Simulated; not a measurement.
# SrAl2H2: one candidate structure, part 2 of 2

Aim: relax SrAl2H2 from this start, Gd2MgGe2 type (P4/mbm, No. 127), and see where it ends.

DFT PBE, scalar-relativistic, plane waves, PAW.

### Step 4. The relaxation

Contents of input.yaml:

```yaml
crystal:
  lattice:
    - [6.4822243256, 0.0, 0.0]
    - [0.0, 6.4822243256, 0.0]
    - [0.0, 0.0, 4.122956547]
  atoms:
    - { symbol: Sr, position: [0.0, 0.0, 0.5] }
    - { symbol: Sr, position: [0.5, 0.5, 0.5] }
    - { symbol: Al, position: [0.346155045, 0.153844955, 0.0] }
    - { symbol: Al, position: [0.846155045, 0.346155045, 0.0] }
    - { symbol: Al, position: [0.653844955, 0.846155045, 0.0] }
    - { symbol: Al, position: [0.153844955, 0.653844955, 0.0] }
    - { symbol: H, position: [0.1636718565, 0.6636718565, 0.5] }
    - { symbol: H, position: [0.3363281435, 0.1636718565, 0.5] }
    - { symbol: H, position: [0.8363281435, 0.3363281435, 0.5] }
    - { symbol: H, position: [0.6636718565, 0.8363281435, 0.5] }
basis:
  ecutwfc: 420
kpoints:
  mp_grid: { grid: [6, 6, 10] }
hamiltonian:
  xc: pbe
scf:
  occupations: { method: gaussian, width: 0.1 }
output:
  forces: true
  stress: true
  eigenvalues: true
relax:
  adjacent_minimum: "off"
  f_tol: 0.01
  max_steps: 80
  cell: { stress_tol: 0.05 }
```

Run with:

```
$ dft run input.yaml --threads 1 --pin off --max-ram 2560MiB --backend cpu --events-out ev --progress --plain --runs-dir out
```

The log of the run:

```text
Warning: RAYON_NUM_THREADS=1 ignored (pool sized by the plan → 1); use --threads N
Engine: dft, aarch64-unknown-linux-gnu
Pseudopotentials: kind: paw
Pseudopotential: Sr, paw, valence charge 10, recommended cutoff 420 eV (normal), Sr.paw
Pseudopotential: Al, paw, valence charge 3, recommended cutoff 420 eV (normal), Al.paw
Pseudopotential: H, paw, valence charge 1, recommended cutoff 420 eV (normal), H.paw
Functional definition: PBE
  parameter kappa = 0.804
  parameter beta = 0.06672455060314922
  exchange = pbe_x(kappa = kappa, mu = beta*pi^2/3)
  correlation = pbe_c(beta = beta)
Crystal: 10 atoms, lattice volume = 173.243 Å³
Basis set: ecut = 420 eV, 3369 PW (Γ), exchange–correlation on 90×90×60 points (8 copies of the dense FFT grid, shifted against one another)
Bands: 28, of which v1, the nominal top of the filled ones, is band 18 counted from 1 (17 counted from 0)
Symmetry: 16 space group operations
Space group: P4/mbm (ITA 127), of the structure as read, at distance tolerance 5.6e-5 Å
k-points: 60 of 360
Non-local potential: Sr, projectors of the file, l = 0: 3, l = 1: 2, l = 2: 2
Non-local potential: Al, projectors of the file, l = 0: 2, l = 1: 2, l = 2: 1
Non-local potential: H, projectors of the file, l = 0: 2, l = 1: 1
PAW form: soft (Blöchl's): semilocal exchange-correlation on the pseudo side does not see the compensation charge
PAW one-centre angular grid: Sr, 110 points (default); XC on 64 Gauss nodes
PAW one-centre angular grid: Al, 110 points (default); XC on 64 Gauss nodes
PAW one-centre angular grid: H, 110 points (default); XC on 64 Gauss nodes
Initial density: superposition of atomic densities (neutral atoms: chi_scale 0, normalization atom), corrected by the library's trained network
Initial wavefunctions: pseudopotential atomic-orbital guess
Functional: x = pbe(κ = 0.804, μ = 0.2195149727645171), c = pbe(β = 0.06672455060314922)
SCF iter   1: F=—  HF=-9301.360963 eV  |F-HF|=—  |Δ(HF+E_count)|=         —  Δρ=1.73e-3  dr2=1.03e-2  ethr=1.77e-3  ⟨swp⟩=11.1  Hψ=12103  notcnv=0  defer=18
preconditioner: auto → Kerker (q_TF=auto, 2.100 Å⁻¹)  [metal: Δε(μ)=0.005 eV  Ē_g=6.314 eV  σ=0.100 eV  W_gap=0.03  n_scr=30 (ndim 8)  ℏωp=12.6 eV  f_vac=0.000  D(μ)=3.32/eV (n_scr^D=18)]
SCF iter   2: F=—  HF=-9301.359536 eV  |F-HF|=—  |Δ(HF+E_count)|=   1.43e-3  Δρ=9.91e-4  dr2=3.84e-3  ethr=2.86e-5  ⟨swp⟩=2.2  Hψ=2885  notcnv=0  defer=20
SCF iter   3: F=—  HF=-9301.359018 eV  |F-HF|=—  |Δ(HF+E_count)|=   5.18e-4  Δρ=3.03e-4  dr2=3.67e-4  ethr=1.07e-5  ⟨swp⟩=2.1  Hψ=1894  notcnv=0  defer=20
SCF iter   4: F=—  HF=-9301.358966 eV  |F-HF|=—  |Δ(HF+E_count)|=   5.18e-5  Δρ=8.33e-5  dr2=2.08e-5  ethr=1.02e-6  ⟨swp⟩=2.1  Hψ=1935  notcnv=0  defer=20
SCF iter   5: F=—  HF=-9301.359028 eV  |F-HF|=—  |Δ(HF+E_count)|=   6.14e-5  Δρ=2.23e-5  dr2=1.36e-6  ethr=5.78e-8  ⟨swp⟩=2.0  Hψ=2070  notcnv=0  defer=20
SCF iter   6: F=—  HF=-9301.359029 eV  |F-HF|=—  |Δ(HF+E_count)|=   9.91e-7  Δρ=5.53e-6  dr2=1.08e-7  ethr=3.77e-9  ⟨swp⟩=2.1  Hψ=2160  notcnv=0  defer=20
SCF iter   7: F=-9301.359029 eV  HF=-9301.359029 eV  |F-HF|=7.87e-9  |Δ(HF+E_count)|=   1.40e-8  Δρ=1.99e-6  dr2=1.43e-8  ethr=2.78e-10  ⟨swp⟩=10.4  Hψ=8602  notcnv=0
SCF 1 converged in 7 iterations: F = -9301.359029 eV  dr2 = 1.43e-8
relax step   1: F+E_penalty+E_count = -9301.35902882 eV  Δ(F+E_penalty+E_count) = +0.000e0 eV  max|allowed force component| = 4.379e-2 eV/Å  Δτ_max = 0.0000 Å  P = +0.133 GPa  Ω = 173.243 Å³  (7 SCF iters, dr2 threshold 1.00e-7 eV, accepted)
Crystal: 10 atoms, lattice volume = 173.093 Å³
Basis set: ecut = 420 eV, 3339 PW (Γ), exchange–correlation on 90×90×60 points (8 copies of the dense FFT grid, shifted against one another)
Initial density: handed on by an earlier stage of this run
Initial wavefunctions: those handed on with the density
iter 1 solved again at ethr=3.78e-5 eV; its pass at ethr=3.10e-3 eV (dr2=1.36e-2 eV) is discarded
SCF iter   1: F=—  HF=-9301.380980 eV  |F-HF|=—  |Δ(HF+E_count)|=         —  Δρ=2.44e-3  dr2=1.35e-2  ethr=3.78e-5  ⟨swp⟩=2.5  Hψ=10880  notcnv=0
preconditioner: auto → Kerker (q_TF=auto, 2.100 Å⁻¹)  [metal: Δε(μ)=0.045 eV  Ē_g=6.301 eV  σ=0.100 eV  W_gap=0.25  n_scr=30 (ndim 8)  ℏωp=12.6 eV  f_vac=0.000  D(μ)=2.94/eV (n_scr^D=10)]
SCF iter   2: F=—  HF=-9301.379273 eV  |F-HF|=—  |Δ(HF+E_count)|=   1.71e-3  Δρ=1.42e-3  dr2=5.00e-3  ethr=3.75e-5  ⟨swp⟩=1.0  Hψ=1680  notcnv=0
SCF iter   3: F=—  HF=-9301.378034 eV  |F-HF|=—  |Δ(HF+E_count)|=   1.24e-3  Δρ=1.76e-4  dr2=9.97e-5  ethr=1.39e-5  ⟨swp⟩=2.2  Hψ=2201  notcnv=0
SCF iter   4: F=—  HF=-9301.378138 eV  |F-HF|=—  |Δ(HF+E_count)|=   1.04e-4  Δρ=5.89e-5  dr2=6.23e-6  ethr=2.77e-7  ⟨swp⟩=2.3  Hψ=2308  notcnv=0
SCF iter   5: F=-9301.378143 eV  HF=-9301.378143 eV  |F-HF|=3.81e-7  |Δ(HF+E_count)|=   4.82e-6  Δρ=1.20e-5  dr2=3.73e-7  ethr=2.78e-9  ⟨swp⟩=8.1  Hψ=8385  notcnv=0
SCF 2 converged in 5 iterations: F = -9301.378143 eV  dr2 = 3.73e-7
relax step   2: F+E_penalty+E_count = -9301.37814317 eV  Δ(F+E_penalty+E_count) = -1.911e-2 eV  max|allowed force component| = 2.079e-2 eV/Å  Δτ_max = 0.0482 Å  P = -0.062 GPa  Ω = 173.093 Å³  energy of the carried Pulay correction = +5.704e-5 eV  (5 SCF iters, dr2 threshold 1.00e-6 eV, accepted)
Crystal: 10 atoms, lattice volume = 172.432 Å³
iter 1 solved again at ethr=1.45e-5 eV; its pass at ethr=3.10e-3 eV (dr2=5.21e-3 eV) is discarded
SCF iter   1: F=—  HF=-9301.380444 eV  |F-HF|=—  |Δ(HF+E_count)|=         —  Δρ=1.64e-3  dr2=5.33e-3  ethr=1.45e-5  ⟨swp⟩=1.5  Hψ=8439  notcnv=0
preconditioner: auto → Kerker (q_TF=auto, 2.101 Å⁻¹)  [metal: Δε(μ)=0.024 eV  Ē_g=6.312 eV  σ=0.100 eV  W_gap=0.14  n_scr=30 (ndim 8)  ℏωp=12.6 eV  f_vac=0.000  D(μ)=3.19/eV (n_scr^D=18)]
SCF iter   2: F=—  HF=-9301.379634 eV  |F-HF|=—  |Δ(HF+E_count)|=   8.10e-4  Δρ=9.62e-4  dr2=2.12e-3  ethr=1.45e-5  ⟨swp⟩=1.0  Hψ=1680  notcnv=0
SCF iter   3: F=—  HF=-9301.379015 eV  |F-HF|=—  |Δ(HF+E_count)|=   6.19e-4  Δρ=1.25e-4  dr2=3.16e-5  ethr=5.90e-6  ⟨swp⟩=2.1  Hψ=2099  notcnv=0
SCF iter   4: F=—  HF=-9301.379125 eV  |F-HF|=—  |Δ(HF+E_count)|=   1.10e-4  Δρ=3.27e-5  dr2=2.51e-6  ethr=8.77e-8  ⟨swp⟩=2.2  Hψ=2289  notcnv=0
SCF iter   5: F=—  HF=-9301.379124 eV  |F-HF|=—  |Δ(HF+E_count)|=   1.26e-6  Δρ=8.34e-6  dr2=1.80e-7  ethr=6.97e-9  ⟨swp⟩=2.0  Hψ=2128  notcnv=0
SCF iter   6: F=-9301.379124 eV  HF=-9301.379124 eV  |F-HF|=4.86e-9  |Δ(HF+E_count)|=   1.63e-7  Δρ=2.27e-6  dr2=1.62e-8  ethr=8.42e-11  ⟨swp⟩=7.4  Hψ=8110  notcnv=0
SCF 3 converged in 6 iterations: F = -9301.379124 eV  dr2 = 1.62e-8
relax step   3: F+E_penalty+E_count = -9301.37912374 eV  Δ(F+E_penalty+E_count) = -9.806e-4 eV  max|allowed force component| = 1.820e-2 eV/Å  Δτ_max = 0.0337 Å  P = +0.150 GPa  Ω = 172.432 Å³  energy of the carried Pulay correction = +3.086e-4 eV  (6 SCF iters, dr2 threshold 3.03e-8 eV, accepted)
Crystal: 10 atoms, lattice volume = 173.237 Å³
Basis set: ecut = 420 eV, 3347 PW (Γ), exchange–correlation on 90×90×60 points (8 copies of the dense FFT grid, shifted against one another)
iter 1 solved again at ethr=3.31e-6 eV; its pass at ethr=3.10e-3 eV (dr2=1.19e-3 eV) is discarded
SCF iter   1: F=—  HF=-9301.379156 eV  |F-HF|=—  |Δ(HF+E_count)|=         —  Δρ=7.95e-4  dr2=1.21e-3  ethr=3.31e-6  ⟨swp⟩=2.7  Hψ=9339  notcnv=0
preconditioner: auto → Kerker (q_TF=auto, 2.100 Å⁻¹)  [metal: Δε(μ)=0.013 eV  Ē_g=6.295 eV  σ=0.100 eV  W_gap=0.07  n_scr=30 (ndim 8)  ℏωp=12.6 eV  f_vac=0.000  D(μ)=3.32/eV (n_scr^D=18)]
SCF iter   2: F=—  HF=-9301.378964 eV  |F-HF|=—  |Δ(HF+E_count)|=   1.92e-4  Δρ=4.67e-4  dr2=4.44e-4  ethr=3.31e-6  ⟨swp⟩=1.0  Hψ=1680  notcnv=0
SCF iter   3: F=—  HF=-9301.378853 eV  |F-HF|=—  |Δ(HF+E_count)|=   1.11e-4  Δρ=4.97e-5  dr2=7.46e-6  ethr=1.23e-6  ⟨swp⟩=2.0  Hψ=2236  notcnv=0
SCF iter   4: F=—  HF=-9301.378954 eV  |F-HF|=—  |Δ(HF+E_count)|=   1.00e-4  Δρ=1.42e-5  dr2=7.31e-7  ethr=2.07e-8  ⟨swp⟩=2.4  Hψ=2189  notcnv=0
SCF iter   5: F=-9301.378954 eV  HF=-9301.378954 eV  |F-HF|=1.43e-8  |Δ(HF+E_count)|=   2.70e-7  Δρ=3.80e-6  dr2=4.52e-8  ethr=2.82e-10  ⟨swp⟩=7.2  Hψ=7528  notcnv=0
SCF 4 converged in 5 iterations: F = -9301.378954 eV  dr2 = 4.52e-8
relax step   4: F+E_penalty+E_count = -9301.37895402 eV  Δ(F+E_penalty+E_count) = +1.697e-4 eV  max|allowed force component| = 2.343e-2 eV/Å  Δτ_max = 0.0141 Å  P = -0.150 GPa  Ω = 173.237 Å³  energy of the carried Pulay correction = +2.415e-6 eV  (5 SCF iters, dr2 threshold 1.02e-7 eV, accepted)
Crystal: 10 atoms, lattice volume = 172.708 Å³
iter 1 solved again at ethr=1.09e-6 eV; its pass at ethr=3.10e-3 eV (dr2=3.94e-4 eV) is discarded
SCF iter   1: F=—  HF=-9301.380054 eV  |F-HF|=—  |Δ(HF+E_count)|=         —  Δρ=3.75e-4  dr2=4.13e-4  ethr=1.09e-6  ⟨swp⟩=2.0  Hψ=9433  notcnv=0
preconditioner: auto → Kerker (q_TF=auto, 2.101 Å⁻¹)  [metal: Δε(μ)=0.028 eV  Ē_g=6.309 eV  σ=0.100 eV  W_gap=0.16  n_scr=30 (ndim 8)  ℏωp=12.6 eV  f_vac=0.000  D(μ)=3.18/eV (n_scr^D=18)]
SCF iter   2: F=—  HF=-9301.379986 eV  |F-HF|=—  |Δ(HF+E_count)|=   6.76e-5  Δρ=2.17e-4  dr2=1.37e-4  ethr=1.09e-6  ⟨swp⟩=1.0  Hψ=1680  notcnv=0
SCF iter   3: F=—  HF=-9301.379958 eV  |F-HF|=—  |Δ(HF+E_count)|=   2.87e-5  Δρ=2.38e-5  dr2=1.70e-6  ethr=3.80e-7  ⟨swp⟩=2.0  Hψ=1945  notcnv=0
SCF iter   4: F=—  HF=-9301.380054 eV  |F-HF|=—  |Δ(HF+E_count)|=   9.63e-5  Δρ=7.39e-6  dr2=2.16e-7  ethr=4.72e-9  ⟨swp⟩=2.0  Hψ=2260  notcnv=0
SCF iter   5: F=-9301.380054 eV  HF=-9301.380054 eV  |F-HF|=1.64e-10  |Δ(HF+E_count)|=   3.19e-8  Δρ=2.23e-6  dr2=2.11e-8  ethr=1.97e-10  ⟨swp⟩=7.1  Hψ=7722  notcnv=0
SCF 5 converged in 5 iterations: F = -9301.380054 eV  dr2 = 2.11e-8
relax step   5: F+E_penalty+E_count = -9301.38005389 eV  Δ(F+E_penalty+E_count) = -1.100e-3 eV  max|allowed force component| = 1.055e-3 eV/Å  Δτ_max = 0.0102 Å  P = +0.023 GPa  Ω = 172.708 Å³  energy of the carried Pulay correction = +2.033e-4 eV  (5 SCF iters, dr2 threshold 7.08e-8 eV, accepted)
Initial wavefunctions: pseudopotential atomic-orbital guess (no wavefunctions were taken with the density)
iter 1 solved again at ethr=6.45e-7 eV; its pass at ethr=3.10e-3 eV (dr2=2.32e-4 eV) is discarded
SCF iter   1: F=—  HF=-9301.379555 eV  |F-HF|=—  |Δ(HF+E_count)|=         —  Δρ=5.73e-5  dr2=2.49e-7  ethr=6.45e-7  ⟨swp⟩=3.1  Hψ=16146  notcnv=0
eigensolver tolerance schedule: the retry pair's looser diagonalisation over-reported the residual by 930.49 of it (diagonalisation noise at 0.24 of the residual, at the tolerance the schedule requests for it); recorded, not acted on — ethr = c·dr2/N_el stays at c = 1.0e-1
preconditioner: auto → Kerker (q_TF=auto, 2.101 Å⁻¹)  [metal: Δε(μ)=0.032 eV  Ē_g=6.307 eV  σ=0.100 eV  W_gap=0.17  n_scr=30 (ndim 8)  ℏωp=12.6 eV  f_vac=0.000  D(μ)=3.21/eV (n_scr^D=18)]
SCF iter   2: F=—  HF=-9301.379691 eV  |F-HF|=—  |Δ(HF+E_count)|=   1.35e-4  Δρ=2.94e-5  dr2=7.30e-8  ethr=6.92e-10  ⟨swp⟩=3.4  Hψ=3478  notcnv=0
SCF iter   3: F=—  HF=-9301.379703 eV  |F-HF|=—  |Δ(HF+E_count)|=   1.24e-5  Δρ=1.27e-6  dr2=2.72e-9  ethr=2.03e-10  ⟨swp⟩=2.0  Hψ=2287  notcnv=0
SCF iter   4: F=—  HF=-9301.379703 eV  |F-HF|=—  |Δ(HF+E_count)|=  8.68e-10  Δρ=6.66e-7  dr2=1.05e-9  ethr=7.55e-12  ⟨swp⟩=2.1  Hψ=2361  notcnv=0
SCF iter   5: F=-9301.379703 eV  HF=-9301.379703 eV  |F-HF|=3.64e-11  |Δ(HF+E_count)|=   2.68e-9  Δρ=2.29e-7  dr2=5.92e-11  ethr=1.00e-12  ⟨swp⟩=5.2  Hψ=8113  notcnv=0
SCF 6 converged in 5 iterations: F = -9301.379703 eV  dr2 = 5.92e-11
relax step   6: F+E_penalty+E_count = -9301.37970291 eV  Δ(F+E_penalty+E_count) = +3.510e-4 eV  max|allowed force component| = 1.080e-3 eV/Å  Δτ_max = 0.0000 Å  P = +0.021 GPa  Ω = 172.708 Å³  stress off target by 2.44e-2 GPa  SCF on the basis re-selected at this cell (its energy is not comparable with the rows above)  (5 SCF iters)
basis re-selected at this cell: Δ(F+E_penalty+E_count) = +3.510e-4 eV, ΔP = -0.002 GPa vs the last step (what re-selecting the basis moved, of the pressure what is left beyond the Pulay correction that the steps carried, after the strain that the cell walked since its last selection, with what the two solves' SCF thresholds leave and, on support functions, any second-order correction that the steps lacked; it is no measure of the basis error at this ecutwfc). This SCF's stress stands 2.44e-2 GPa from its target on what of the cell is left free (relax.cell.stress_tol is 5.00e-2 GPa) and its largest allowed force component is 1.08e-3 eV/Å (relax.f_tol is 1.00e-2 eV/Å): within both
SCF converged after 5 iterations
Free energy (F): -9301.379703 eV
Harris-Foulkes:  -9301.379703 eV  (|F-HF|=3.64e-11)
Internal energy: -9301.363678 eV  (E = F + TS)
E sigma→0 (E₀):  -9301.371690 eV
Entropy (-TS):   -0.016025 eV (-1.602 meV/atom)
Fermi energy:    5.976980 eV
--- Per-component energies (eV) ---
  E_band       = -201.978578
  E_kinetic    = 628.379608
  E_local      = -1536.507012  (includes V_loc(G=0)·N_el)
  E_nonlocal   = 452.029463
  E_hartree    = 416.402466
  E_xc         = -537.464165
  E_vxc        = -481.091096  (∫ρ·V_xc dr)
  E_paw        = -7259.884058  (= ΣΔE_a)
  E_vpaw       = -97.589793  (= ΣTr[D̂ρ^β])
  E_aug_tail   = -0.004525  (compensation charges beyond the density's cutoff)
  E_ewald      = -1464.315455
  E_smearing   = -0.016025  (= −TS)
  E_closure    = -0.000000  (closes the sum)
  Σ components = -9301.379703   (vs F -9301.379703, Δ=0.00e0)
--- Forces (eV/Å), atoms counted from 1 ---
  atom   1  Sr     0.00000000     0.00000000     0.00000000
  atom   2  Sr     0.00000000     0.00000000     0.00000000
  atom   3  Al     0.00108004    -0.00108004     0.00000000
  atom   4  Al     0.00108004     0.00108004     0.00000000
  atom   5  Al    -0.00108004     0.00108004     0.00000000
  atom   6  Al    -0.00108004    -0.00108004     0.00000000
  atom   7  H      0.00070585     0.00070585     0.00000000
  atom   8  H     -0.00070585     0.00070585     0.00000000
  atom   9  H     -0.00070585    -0.00070585     0.00000000
  atom  10  H      0.00070585    -0.00070585     0.00000000
  max |Σ_I F_I| component: 1.44e-17 eV/Å
--- Stress (GPa, compression-positive) ---
        0.024399       0.000000       0.000000
        0.000000       0.024399       0.000000
        0.000000       0.000000       0.014215
  P = ⅓ Tr σ = 0.0210 GPa (0.210 kbar)
--- Band table (eV; the first three rows and the last of 60) ---
  k-point 0: bands = ["-28.8965", "-28.8894", "-11.1728", "-11.1728", "-11.0425", "-11.0425", "-10.9287", "-10.9109", "-2.3269", "-0.4799", "0.6709", "0.6709", "3.3389", "3.7354", "3.7820", "5.3000", "5.3000", "6.3728", "6.7219", "7.1919", "7.1919", "7.6258", "7.6258", "7.7310", "8.5549", "8.8626", "9.7695", "9.7695"]
  k-point 1: bands = ["-28.8958", "-28.8887", "-11.1697", "-11.1697", "-11.0405", "-11.0405", "-10.9476", "-10.9275", "-2.2334", "-0.4077", "0.7267", "0.7267", "3.3418", "3.4021", "3.8674", "5.0260", "5.0260", "6.2351", "6.5132", "6.5132", "6.8371", "7.3652", "8.5202", "8.5202", "8.9258", "9.6104", "9.9321", "9.9321"]
  k-point 2: bands = ["-28.8939", "-28.8869", "-11.1614", "-11.1614", "-11.0352", "-11.0352", "-10.9966", "-10.9706", "-1.9582", "-0.1956", "0.8947", "0.8947", "2.5547", "3.2822", "4.2403", "4.3192", "4.3192", "5.9335", "6.0182", "6.0182", "6.4308", "8.3686", "9.1101", "9.1594", "9.2967", "9.2967", "10.4012", "10.7102"]
  k-point 59: bands = ["-28.8856", "-28.8856", "-11.1537", "-11.1537", "-11.0994", "-11.0994", "-11.0123", "-11.0123", "0.4686", "0.4686", "0.9639", "0.9639", "1.1437", "1.1437", "2.3081", "2.3081", "6.4993", "6.4993", "6.8309", "6.8309", "7.7781", "7.7781", "7.9840", "7.9840", "9.8951", "9.8951", "10.1212", "10.1212"]
--- Relaxed structure (5 steps of the walk, 5 accepted, 1 SCFs on fresh bases) ---
  F+E_penalty+E_count = -9301.37970291 eV   max|allowed force component| = 1.080e-3 eV/Å   (the final SCF, on the basis selected at the relaxed cell)
  cell:  # Å, volume = 172.7082 Å³
    - [6.410475472644302, -8.398019000498267e-34, 0.0]
    - [-8.398019000498267e-34, 6.410475472644302, 0.0]
    - [0.0, 0.0, 4.202738943026556]
  atoms:
    - { symbol: Sr, position: [-2.5924949260329287e-20, 1.0620866309876886e-19, 0.5] }
    - { symbol: Sr, position: [0.5, 0.5, 0.5] }
    - { symbol: Al, position: [0.34617211123278113, 0.15382788876721895, 0.0] }
    - { symbol: Al, position: [0.8461721112327811, 0.34617211123278113, 0.0] }
    - { symbol: Al, position: [0.653827888767219, 0.8461721112327811, 0.0] }
    - { symbol: Al, position: [0.15382788876721895, 0.653827888767219, 0.0] }
    - { symbol: H, position: [0.16050697866863708, 0.6605069786686371, 0.5] }
    - { symbol: H, position: [0.33949302133136294, 0.16050697866863708, 0.5] }
    - { symbol: H, position: [0.839493021331363, 0.33949302133136294, 0.5] }
    - { symbol: H, position: [0.6605069786686371, 0.839493021331363, 0.5] }
```

Wall time 92 s (1 thread of Arm Neoverse V2, shared host); peak memory 0.52 GiB.

Relaxation path:

| step | E - E(step 1) (eV/cell) | largest force component (eV/Å) | pressure (GPa) | volume (Å³) |
| --- | --- | --- | --- | --- |
| 1 | 0.0000 | 0.0438 | 0.13 | 173.24 |
| 2 | -0.0191 | 0.0208 | -0.06 | 173.09 |
| 3 | -0.0201 | 0.0182 | 0.15 | 172.43 |
| 4 | -0.0199 | 0.0234 | -0.15 | 173.24 |
| 5 | -0.0210 | 0.0011 | 0.02 | 172.71 |
| 6 | -0.0207 | 0.0011 | 0.02 | 172.71 |

Step 1 is the start. Step 6 repeats the geometry before it on a plane-wave basis chosen anew for that cell, so its energy need not be comparable with the rows above.

|  | before | after | change |
| --- | --- | --- | --- |
| a (Å) | 6.482 | 6.410 | -1.1 % |
| b (Å) | 6.482 | 6.410 | -1.1 % |
| c (Å) | 4.123 | 4.203 | +1.9 % |
| volume (Å³/atom) | 17.32 | 17.27 | -0.3 % |
| shortest distance (Å) | 2.063 | 2.102 | +1.9 % |
| space group (0.01 Å) | P4/mbm | P4/mbm | same |

Forces and stress were held to the start's 16 operations: a distortion of lower symmetry was not tested.

### Step 5. Results

The summary covers parts 1 to 2. Changes of volume or cell count from the first structure of part 1.

Formation energies count from the elements, computed with the same settings in runs not shown here.

```
                          quantity                                                                      value
                              cell  a = 6.410 Å, b = 6.410 Å, c = 4.203 Å, α = 90.00°, β = 90.00°, γ = 90.00°
                       space group                                                           P4/mbm (No. 127)
                            volume                                                              17.27 Å³/atom
                   gap on the mesh                                                               none (metal)
formation energy from the elements                                                             +0.058 eV/atom
```

**Reading.** The space group stayed P4/mbm, and from the first guess the volume went from 16.96 to 17.27 Å³/atom. The formation energy of +0.06 eV/atom is positive, so the elements lie lower than this structure; another structure of the compound can lie lower.
